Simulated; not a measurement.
# Sn2GeP2: from a guess to a relaxed structure, part 2 of 2

The task: take a trial cell of Sn2GeP2 to zero force and stress.

DFT PBE, scalar-relativistic, plane waves, PAW. Earlier steps stand in the parts before.

### Step 4. Relaxation on the finer mesh

The end of the coarse run is made exact in the group found at a tolerance of 0.06 Å and reduced to its primitive cell.

Input file input.yaml:

```yaml
crystal:
  lattice:
    - [-2.5737120158, 2.5737120158, 4.4317711727]
    - [2.5737120158, -2.5737120158, 4.4317711727]
    - [2.5737120158, 2.5737120158, -4.4317711727]
  atoms:
    - { symbol: Sn, position: [0.3384728654, 0.3384728654, 0.0] }
    - { symbol: Sn, position: [0.6615271346, 0.6615271346, 0.0] }
    - { symbol: Ge, position: [0.0, 0.0, 0.0] }
    - { symbol: P, position: [0.75, 0.25, 0.5] }
    - { symbol: P, position: [0.25, 0.75, 0.5] }
basis:
  ecutwfc: 420
kpoints:
  mp_grid: { grid: [10, 10, 10] }
hamiltonian:
  xc: pbe
scf:
  occupations: { method: gaussian, width: 0.1 }
output:
  forces: true
  stress: true
  eigenvalues: true
relax:
  adjacent_minimum: "off"
  f_tol: 0.01
  max_steps: 80
  cell: { stress_tol: 0.05 }
```

On the command line:

```
> dft run input.yaml --threads 1 --pin off --max-ram 2560MiB --backend cpu --events-out ev --progress --plain --runs-dir out
```

Output:

```text
Warning: RAYON_NUM_THREADS=1 ignored (pool sized by the plan → 1); use --threads N
Engine: dft, aarch64-unknown-linux-gnu
Pseudopotentials: kind: paw
Pseudopotential: Sn, paw, valence charge 14, recommended cutoff 420 eV (normal), Sn.paw
Pseudopotential: Ge, paw, valence charge 14, recommended cutoff 420 eV (normal), Ge.paw
Pseudopotential: P, paw, valence charge 5, recommended cutoff 420 eV (normal), P.paw
Functional definition: PBE
  parameter kappa = 0.804
  parameter beta = 0.06672455060314922
  exchange = pbe_x(kappa = kappa, mu = beta*pi^2/3)
  correlation = pbe_c(beta = beta)
Crystal: 5 atoms, lattice volume = 117.424 Å³
Basis set: ecut = 420 eV, 2327 PW (Γ), exchange–correlation on 80×80×80 points (8 copies of the dense FFT grid, shifted against one another)
Bands: 32, of which v1, the nominal top of the filled ones, is band 26 counted from 1 (25 counted from 0)
Symmetry: 16 space group operations
Space group: I4/mmm (ITA 139), of the structure as read, at distance tolerance 4.9e-5 Å
k-points: 102 of 1000
Non-local potential: Sn, projectors of the file, l = 0: 2, l = 1: 2, l = 2: 2, l = 3: 2
Non-local potential: Ge, projectors of the file, l = 0: 2, l = 1: 2, l = 2: 3, l = 3: 1
Non-local potential: P, projectors of the file, l = 0: 2, l = 1: 2, l = 2: 2
PAW form: soft (Blöchl's): semilocal exchange-correlation on the pseudo side does not see the compensation charge
PAW one-centre angular grid: Sn, 590 points (default); XC on 64 Gauss nodes
PAW one-centre angular grid: Ge, 590 points (default); XC on 64 Gauss nodes
PAW one-centre angular grid: P, 110 points (default); XC on 64 Gauss nodes
Initial density: superposition of atomic densities (neutral atoms: chi_scale 0, normalization atom), corrected by the library's trained network
Initial wavefunctions: pseudopotential atomic-orbital guess
Functional: x = pbe(κ = 0.804, μ = 0.2195149727645171), c = pbe(β = 0.06672455060314922)
SCF iter   1: F=—  HF=-17852.926413 eV  |F-HF|=—  |Δ(HF+E_count)|=         —  Δρ=2.29e-3  dr2=4.01e-3  ethr=1.77e-3  ⟨swp⟩=8.1  Hψ=15740  notcnv=0
preconditioner: auto → Kerker (q_TF=auto, 2.382 Å⁻¹)  [metal: Δε(μ)=0.008 eV  Ē_g=15.226 eV  σ=0.100 eV  W_gap=0.05  n_scr=22 (ndim 8)  ℏωp=22.2 eV  f_vac=0.000  D(μ)=1.79/eV (n_scr^D=10)]
SCF iter   2: F=—  HF=-17852.923850 eV  |F-HF|=—  |Δ(HF+E_count)|=   2.56e-3  Δρ=1.22e-3  dr2=1.66e-3  ethr=7.71e-6  ⟨swp⟩=2.8  Hψ=6507  notcnv=0  defer=1
SCF iter   3: F=—  HF=-17852.923986 eV  |F-HF|=—  |Δ(HF+E_count)|=   1.35e-4  Δρ=5.55e-4  dr2=2.04e-4  ethr=3.20e-6  ⟨swp⟩=2.0  Hψ=5823  notcnv=0  defer=1
SCF iter   4: F=—  HF=-17852.923918 eV  |F-HF|=—  |Δ(HF+E_count)|=   6.75e-5  Δρ=2.15e-4  dr2=3.54e-5  ethr=3.93e-7  ⟨swp⟩=2.0  Hψ=5703  notcnv=0  defer=1
SCF iter   5: F=—  HF=-17852.923908 eV  |F-HF|=—  |Δ(HF+E_count)|=   1.03e-5  Δρ=7.82e-5  dr2=5.43e-6  ethr=6.81e-8  ⟨swp⟩=2.0  Hψ=5829  notcnv=0  defer=1
SCF iter   6: F=—  HF=-17852.923907 eV  |F-HF|=—  |Δ(HF+E_count)|=   9.56e-7  Δρ=2.27e-5  dr2=8.80e-7  ethr=1.04e-8  ⟨swp⟩=2.0  Hψ=5821  notcnv=0  defer=1
SCF iter   7: F=-17852.923907 eV  HF=-17852.923907 eV  |F-HF|=8.69e-9  |Δ(HF+E_count)|=   4.16e-7  Δρ=6.65e-6  dr2=8.45e-8  ethr=1.92e-10  ⟨swp⟩=8.3  Hψ=18014  notcnv=0
SCF 1 converged in 7 iterations: F = -17852.923907 eV  dr2 = 8.45e-8
relax step   1: F+E_penalty+E_count = -17852.92390718 eV  Δ(F+E_penalty+E_count) = +0.000e0 eV  max|allowed force component| = 4.616e-2 eV/Å  Δτ_max = 0.0000 Å  P = -0.182 GPa  Ω = 117.424 Å³  (7 SCF iters, dr2 threshold 1.00e-7 eV, accepted)
Crystal: 5 atoms, lattice volume = 116.642 Å³
Basis set: ecut = 420 eV, 2311 PW (Γ), exchange–correlation on 80×80×80 points (8 copies of the dense FFT grid, shifted against one another)
Initial density: handed on by an earlier stage of this run
Initial wavefunctions: those handed on with the density
iter 1 solved again at ethr=6.11e-7 eV; its pass at ethr=3.10e-3 eV (dr2=3.18e-4 eV) is discarded
SCF iter   1: F=—  HF=-17852.923273 eV  |F-HF|=—  |Δ(HF+E_count)|=         —  Δρ=7.09e-4  dr2=3.13e-4  ethr=6.11e-7  ⟨swp⟩=3.1  Hψ=18522  notcnv=0
preconditioner: auto → Kerker (q_TF=auto, 2.385 Å⁻¹)  [metal: Δε(μ)=0.025 eV  Ē_g=15.264 eV  σ=0.100 eV  W_gap=0.14  n_scr=22 (ndim 8)  ℏωp=22.3 eV  f_vac=0.000  D(μ)=1.78/eV (n_scr^D=10)]
SCF iter   2: F=—  HF=-17852.923226 eV  |F-HF|=—  |Δ(HF+E_count)|=   4.67e-5  Δρ=3.82e-4  dr2=9.66e-5  ethr=6.02e-7  ⟨swp⟩=2.0  Hψ=4300  notcnv=0
SCF iter   3: F=—  HF=-17852.923218 eV  |F-HF|=—  |Δ(HF+E_count)|=   7.58e-6  Δρ=6.80e-5  dr2=4.49e-6  ethr=1.86e-7  ⟨swp⟩=2.0  Hψ=4510  notcnv=0
SCF iter   4: F=—  HF=-17852.923219 eV  |F-HF|=—  |Δ(HF+E_count)|=   1.12e-6  Δρ=1.60e-5  dr2=3.86e-7  ethr=8.63e-9  ⟨swp⟩=2.1  Hψ=5918  notcnv=0
SCF iter   5: F=-17852.923219 eV  HF=-17852.923219 eV  |F-HF|=8.48e-8  |Δ(HF+E_count)|=   6.02e-9  Δρ=6.98e-6  dr2=7.56e-8  ethr=2.56e-10  ⟨swp⟩=7.6  Hψ=15131  notcnv=0
SCF 2 converged in 5 iterations: F = -17852.923219 eV  dr2 = 7.56e-8
relax step   2: F+E_penalty+E_count = -17852.92321940 eV  Δ(F+E_penalty+E_count) = +6.878e-4 eV  max|allowed force component| = 1.223e-1 eV/Å  Δτ_max = 0.0135 Å  P = +0.101 GPa  Ω = 116.642 Å³  energy of the carried Pulay correction = +1.854e-4 eV  (5 SCF iters, dr2 threshold 1.33e-7 eV, rejected (line search))
Crystal: 5 atoms, lattice volume = 116.941 Å³
iter 1 solved again at ethr=2.73e-7 eV; its pass at ethr=3.10e-3 eV (dr2=1.42e-4 eV) is discarded
SCF iter   1: F=—  HF=-17852.924501 eV  |F-HF|=—  |Δ(HF+E_count)|=         —  Δρ=4.89e-4  dr2=1.46e-4  ethr=2.73e-7  ⟨swp⟩=3.1  Hψ=18419  notcnv=0
preconditioner: auto → Kerker (q_TF=auto, 2.384 Å⁻¹)  [metal: Δε(μ)=0.006 eV  Ē_g=15.261 eV  σ=0.100 eV  W_gap=0.04  n_scr=22 (ndim 8)  ℏωp=22.3 eV  f_vac=0.000  D(μ)=1.76/eV (n_scr^D=10)]
SCF iter   2: F=—  HF=-17852.924478 eV  |F-HF|=—  |Δ(HF+E_count)|=   2.30e-5  Δρ=2.59e-4  dr2=4.30e-5  ethr=2.73e-7  ⟨swp⟩=2.0  Hψ=4366  notcnv=0
SCF iter   3: F=—  HF=-17852.924471 eV  |F-HF|=—  |Δ(HF+E_count)|=   7.59e-6  Δρ=4.66e-5  dr2=1.96e-6  ethr=8.27e-8  ⟨swp⟩=2.0  Hψ=4432  notcnv=0
SCF iter   4: F=—  HF=-17852.924471 eV  |F-HF|=—  |Δ(HF+E_count)|=   1.02e-7  Δρ=9.97e-6  dr2=1.02e-7  ethr=3.77e-9  ⟨swp⟩=2.1  Hψ=5916  notcnv=0
SCF iter   5: F=—  HF=-17852.924471 eV  |F-HF|=—  |Δ(HF+E_count)|=   6.15e-9  Δρ=4.34e-6  dr2=2.30e-8  ethr=1.96e-10  ⟨swp⟩=2.0  Hψ=5974  notcnv=0
SCF iter   6: F=—  HF=-17852.924471 eV  |F-HF|=—  |Δ(HF+E_count)|=   1.32e-8  Δρ=1.70e-6  dr2=4.52e-9  ethr=4.42e-11  ⟨swp⟩=2.0  Hψ=5947  notcnv=0
SCF iter   7: F=—  HF=-17852.924471 eV  |F-HF|=—  |Δ(HF+E_count)|=   2.02e-9  Δρ=3.97e-7  dr2=3.55e-10  ethr=8.70e-12  ⟨swp⟩=2.2  Hψ=4625  notcnv=0
SCF iter   8: F=-17852.924471 eV  HF=-17852.924471 eV  |F-HF|=7.28e-12  |Δ(HF+E_count)|=  1.38e-10  Δρ=1.14e-7  dr2=2.31e-11  ethr=1.00e-12  ⟨swp⟩=7.6  Hψ=14270  notcnv=0
SCF 3 converged in 8 iterations: F = -17852.924471 eV  dr2 = 2.31e-11
relax step   3: F+E_penalty+E_count = -17852.92447051 eV  Δ(F+E_penalty+E_count) = -5.633e-4 eV  max|allowed force component| = 1.371e-2 eV/Å  Δτ_max = 0.0041 Å  P = +0.034 GPa  Ω = 116.941 Å³  energy of the carried Pulay correction = +1.144e-4 eV  (8 SCF iters, accepted)
Crystal: 5 atoms, lattice volume = 116.996 Å³
iter 1 solved again at ethr=5.00e-9 eV; its pass at ethr=3.10e-3 eV (dr2=2.60e-6 eV) is discarded
SCF iter   1: F=—  HF=-17852.924482 eV  |F-HF|=—  |Δ(HF+E_count)|=         —  Δρ=5.62e-5  dr2=2.95e-6  ethr=5.00e-9  ⟨swp⟩=3.1  Hψ=18013  notcnv=0
preconditioner: auto → Kerker (q_TF=auto, 2.383 Å⁻¹)  [metal: Δε(μ)=0.017 eV  Ē_g=15.260 eV  σ=0.100 eV  W_gap=0.10  n_scr=22 (ndim 8)  ℏωp=22.2 eV  f_vac=0.000  D(μ)=1.77/eV (n_scr^D=10)]
SCF iter   2: F=—  HF=-17852.924476 eV  |F-HF|=—  |Δ(HF+E_count)|=   5.88e-6  Δρ=2.95e-5  dr2=7.80e-7  ethr=5.00e-9  ⟨swp⟩=2.0  Hψ=5405  notcnv=0
SCF iter   3: F=—  HF=-17852.924476 eV  |F-HF|=—  |Δ(HF+E_count)|=   9.96e-8  Δρ=5.71e-6  dr2=4.22e-8  ethr=1.50e-9  ⟨swp⟩=2.4  Hψ=5445  notcnv=0
SCF iter   4: F=-17852.924476 eV  HF=-17852.924476 eV  |F-HF|=2.15e-9  |Δ(HF+E_count)|=   1.45e-9  Δρ=1.60e-6  dr2=4.22e-9  ethr=2.26e-11  ⟨swp⟩=6.3  Hψ=14483  notcnv=0
SCF 4 converged in 4 iterations: F = -17852.924476 eV  dr2 = 4.22e-9
relax step   4: F+E_penalty+E_count = -17852.92447554 eV  Δ(F+E_penalty+E_count) = -5.029e-6 eV  max|allowed force component| = 2.426e-3 eV/Å  Δτ_max = 0.0010 Å  P = -0.005 GPa  Ω = 116.996 Å³  energy of the carried Pulay correction = +1.012e-4 eV  (4 SCF iters, dr2 threshold 1.17e-8 eV, accepted)
Initial wavefunctions: pseudopotential atomic-orbital guess (no wavefunctions were taken with the density)
iter 1 solved again at ethr=8.01e-7 eV; its pass at ethr=3.10e-3 eV (dr2=4.16e-4 eV) is discarded
SCF iter   1: F=—  HF=-17852.924382 eV  |F-HF|=—  |Δ(HF+E_count)|=         —  Δρ=4.78e-6  dr2=1.70e-8  ethr=8.01e-7  ⟨swp⟩=3.4  Hψ=23395  notcnv=0
eigensolver tolerance schedule: the retry pair's looser diagonalisation over-reported the residual by 24469.69 of it (diagonalisation noise at an unbounded share of the residual, at the tolerance the schedule requests for it); recorded, not acted on — ethr = c·dr2/N_el stays at c = 1.0e-1
SCF iter   2: F=—  HF=-17852.924378 eV  |F-HF|=—  |Δ(HF+E_count)|=   4.49e-6  Δρ=3.08e-6  dr2=6.46e-9  ethr=3.27e-11  ⟨swp⟩=4.1  Hψ=9509  notcnv=0
SCF iter   3: F=—  HF=-17852.924378 eV  |F-HF|=—  |Δ(HF+E_count)|=   1.32e-9  Δρ=2.10e-6  dr2=3.82e-9  ethr=1.24e-11  ⟨swp⟩=2.1  Hψ=4040  notcnv=0
SCF iter   4: F=—  HF=-17852.924378 eV  |F-HF|=—  |Δ(HF+E_count)|=  1.16e-10  Δρ=5.08e-7  dr2=6.77e-10  ethr=7.34e-12  ⟨swp⟩=2.0  Hψ=5357  notcnv=0
SCF iter   5: F=—  HF=-17852.924378 eV  |F-HF|=—  |Δ(HF+E_count)|=  3.64e-12  Δρ=3.04e-7  dr2=1.60e-10  ethr=1.30e-12  ⟨swp⟩=2.0  Hψ=5880  notcnv=0
SCF iter   6: F=-17852.924378 eV  HF=-17852.924378 eV  |F-HF|=7.28e-12  |Δ(HF+E_count)|=  2.55e-11  Δρ=2.18e-7  dr2=4.26e-11  ethr=1.00e-12  ⟨swp⟩=6.9  Hψ=13591  notcnv=0
SCF 5 converged in 6 iterations: F = -17852.924378 eV  dr2 = 4.26e-11
relax step   5: F+E_penalty+E_count = -17852.92437782 eV  Δ(F+E_penalty+E_count) = +9.771e-5 eV  max|allowed force component| = 2.408e-3 eV/Å  Δτ_max = 0.0000 Å  P = -0.005 GPa  Ω = 116.996 Å³  stress off target by 8.80e-3 GPa  SCF on the basis re-selected at this cell (its energy is not comparable with the rows above)  (6 SCF iters)
basis re-selected at this cell: Δ(F+E_penalty+E_count) = +9.771e-5 eV, ΔP = -0.000 GPa vs the last step (what re-selecting the basis moved, of the pressure what is left beyond the Pulay correction that the steps carried, after the strain that the cell walked since its last selection, with what the two solves' SCF thresholds leave and, on support functions, any second-order correction that the steps lacked; it is no measure of the basis error at this ecutwfc). This SCF's stress stands 8.80e-3 GPa from its target on what of the cell is left free (relax.cell.stress_tol is 5.00e-2 GPa) and its largest allowed force component is 2.41e-3 eV/Å (relax.f_tol is 1.00e-2 eV/Å): within both
SCF converged after 6 iterations
Free energy (F): -17852.924378 eV
Harris-Foulkes:  -17852.924378 eV  (|F-HF|=7.28e-12)
Internal energy: -17852.915527 eV  (E = F + TS)
E sigma→0 (E₀):  -17852.919953 eV
Entropy (-TS):   -0.008851 eV (-1.770 meV/atom)
Fermi energy:    8.924154 eV
--- Per-component energies (eV) ---
  E_band       = -334.969393
  E_kinetic    = 619.402636
  E_local      = -4559.781531  (includes V_loc(G=0)·N_el)
  E_nonlocal   = 417.121797
  E_hartree    = 2297.885271
  E_xc         = -960.240488
  E_vxc        = -373.872876  (∫ρ·V_xc dr)
  E_paw        = -11429.036649  (= ΣΔE_a)
  E_vpaw       = -1033.610332  (= ΣTr[D̂ρ^β])
  E_aug_tail   = 0.000297  (compensation charges beyond the density's cutoff)
  E_ewald      = -4238.266860
  E_smearing   = -0.008851  (= −TS)
  E_closure    = -0.000000  (closes the sum)
  Σ components = -17852.924378   (vs F -17852.924378, Δ=0.00e0)
--- Forces (eV/Å), atoms counted from 1 ---
  atom   1  Sn    -0.00000000     0.00000000    -0.00240790
  atom   2  Sn    -0.00000000    -0.00000000     0.00240790
  atom   3  Ge     0.00000000     0.00000000     0.00000000
  atom   4  P      0.00000000    -0.00000000     0.00000000
  atom   5  P     -0.00000000    -0.00000000     0.00000000
  max |Σ_I F_I| component: 1.39e-17 eV/Å
--- Stress (GPa, compression-positive) ---
       -0.008805       0.000000       0.000000
        0.000000      -0.008805      -0.000000
        0.000000       0.000000       0.003304
  P = ⅓ Tr σ = -0.0048 GPa (-0.048 kbar)
--- Band table (eV; the first three rows and the last of 102) ---
  k-point 0: bands = ["-16.4128", "-16.4100", "-16.3847", "-16.3837", "-16.3837", "-12.7746", "-12.6397", "-12.6397", "-12.6356", "-12.6034", "-12.5954", "-12.5464", "-12.5402", "-12.5402", "-12.4700", "-3.8516", "-0.0926", "1.7638", "3.0299", "4.0693", "4.0998", "4.0998", "5.6289", "6.6655", "6.6655", "7.3132", "7.9511", "7.9511", "8.6800", "12.5354", "12.5446", "14.0454"]
  k-point 1: bands = ["-16.4128", "-16.4100", "-16.3847", "-16.3837", "-16.3837", "-12.7745", "-12.6418", "-12.6397", "-12.6326", "-12.6043", "-12.5931", "-12.5515", "-12.5405", "-12.5359", "-12.4695", "-3.7452", "-0.2716", "1.6937", "2.4739", "3.6878", "4.4666", "4.7107", "5.8900", "6.3534", "6.4511", "7.0393", "8.1815", "8.6998", "9.2709", "12.1878", "12.8471", "13.5845"]
  k-point 2: bands = ["-16.4128", "-16.4099", "-16.3847", "-16.3837", "-16.3837", "-12.7738", "-12.6463", "-12.6397", "-12.6246", "-12.6069", "-12.5881", "-12.5581", "-12.5415", "-12.5311", "-12.4685", "-3.4277", "-0.6570", "1.4693", "1.7582", "2.7699", "5.4086", "5.4179", "5.8478", "6.0342", "6.8313", "7.2759", "9.0555", "9.8081", "9.9803", "11.3151", "12.2013", "13.1263"]
  k-point 101: bands = ["-16.4128", "-16.4101", "-16.3847", "-16.3836", "-16.3836", "-12.7734", "-12.6500", "-12.6500", "-12.6493", "-12.5902", "-12.5825", "-12.5591", "-12.5280", "-12.5280", "-12.4735", "-3.1855", "-0.2315", "0.1009", "1.0878", "3.4456", "3.4456", "6.6699", "7.1322", "7.1322", "8.5589", "8.7134", "9.5661", "9.8407", "10.2383", "10.2383", "12.8897", "12.8897"]
--- Relaxed structure (4 steps of the walk, 3 accepted, 1 SCFs on fresh bases) ---
  F+E_penalty+E_count = -17852.92437782 eV   max|allowed force component| = 2.408e-3 eV/Å   (the final SCF, on the basis selected at the relaxed cell)
  cell:  # Å, volume = 116.9964 Å³
    - [-2.570096873173467, 2.570096873173467, 4.428061037587148]
    - [2.570096873173467, -2.570096873173467, 4.428061037587148]
    - [2.570096873173467, 2.570096873173467, -4.428061037587148]
  atoms:
    - { symbol: Sn, position: [0.33904199118250483, 0.33904199118250483, -8.230077308066269e-36] }
    - { symbol: Sn, position: [0.6609580088174951, 0.6609580088174951, 7.500732175131602e-36] }
    - { symbol: Ge, position: [-5.7876966506642624e-36, 6.553543379186503e-35, 5.974773714120076e-35] }
    - { symbol: P, position: [0.75, 0.25, 0.5] }
    - { symbol: P, position: [0.25, 0.75, 0.5] }
```

It took 2 min on 1 thread of Arm Neoverse V2, shared host; peak memory 0.6 GiB.

Relaxation path:

| step | E - E(step 1) (eV/cell) | largest force component (eV/Å) | pressure (GPa) | volume (Å³) |
| --- | --- | --- | --- | --- |
| 1 | 0.0000 | 0.0462 | -0.18 | 117.42 |
| 2 | 0.0007 | 0.1223 | 0.10 | 116.64 |
| 3 | -0.0006 | 0.0137 | 0.03 | 116.94 |
| 4 | -0.0006 | 0.0024 | 0.00 | 117.00 |
| 5 | -0.0005 | 0.0024 | 0.00 | 117.00 |

Step 1 is the start. Step 5 repeats the geometry before it on a plane-wave basis chosen anew for that cell, so its energy need not be comparable with the rows above. Step 2 was tried and not accepted.

Lengths and angles in the start's conventional setting:

|  | before | after | change |
| --- | --- | --- | --- |
| a (Å) | 5.147 | 5.140 | -0.1 % |
| b (Å) | 5.147 | 5.140 | -0.1 % |
| c (Å) | 8.864 | 8.856 | -0.1 % |
| volume (Å³/atom) | 23.48 | 23.40 | -0.4 % |
| shortest distance (Å) | 2.691 | 2.688 | -0.1 % |
| space group (0.01 Å) | I4/mmm | I4/mmm | same |

Forces and stress were held to the start's 16 operations: a distortion of lower symmetry was not tested.

### Step 5. Results

What follows sums up all 2 parts. Changes of volume or cell count from the first structure of part 1.

```
                                  quantity                                                                      value
    symmetry at the end (tolerance 0.05 Å)                                               space group I4/mmm (No. 139)
                         conventional cell  a = 5.140 Å, b = 5.140 Å, c = 8.856 Å, α = 90.00°, β = 90.00°, γ = 90.00°
                                    volume                                                              23.40 Å³/atom
energy over the elements, grey Sn, black P                                                              +0.37 eV/atom
                           gap on the mesh                                                               none (metal)
```

What this shows: The space group I4/mmm (No. 139) is kept, and the volume per atom grows by 2.2 % from the first guess. The formation energy is positive, so the separate elements lie lower. No finished test with a distortion of lower symmetry is shown, so the end may be a saddle point.
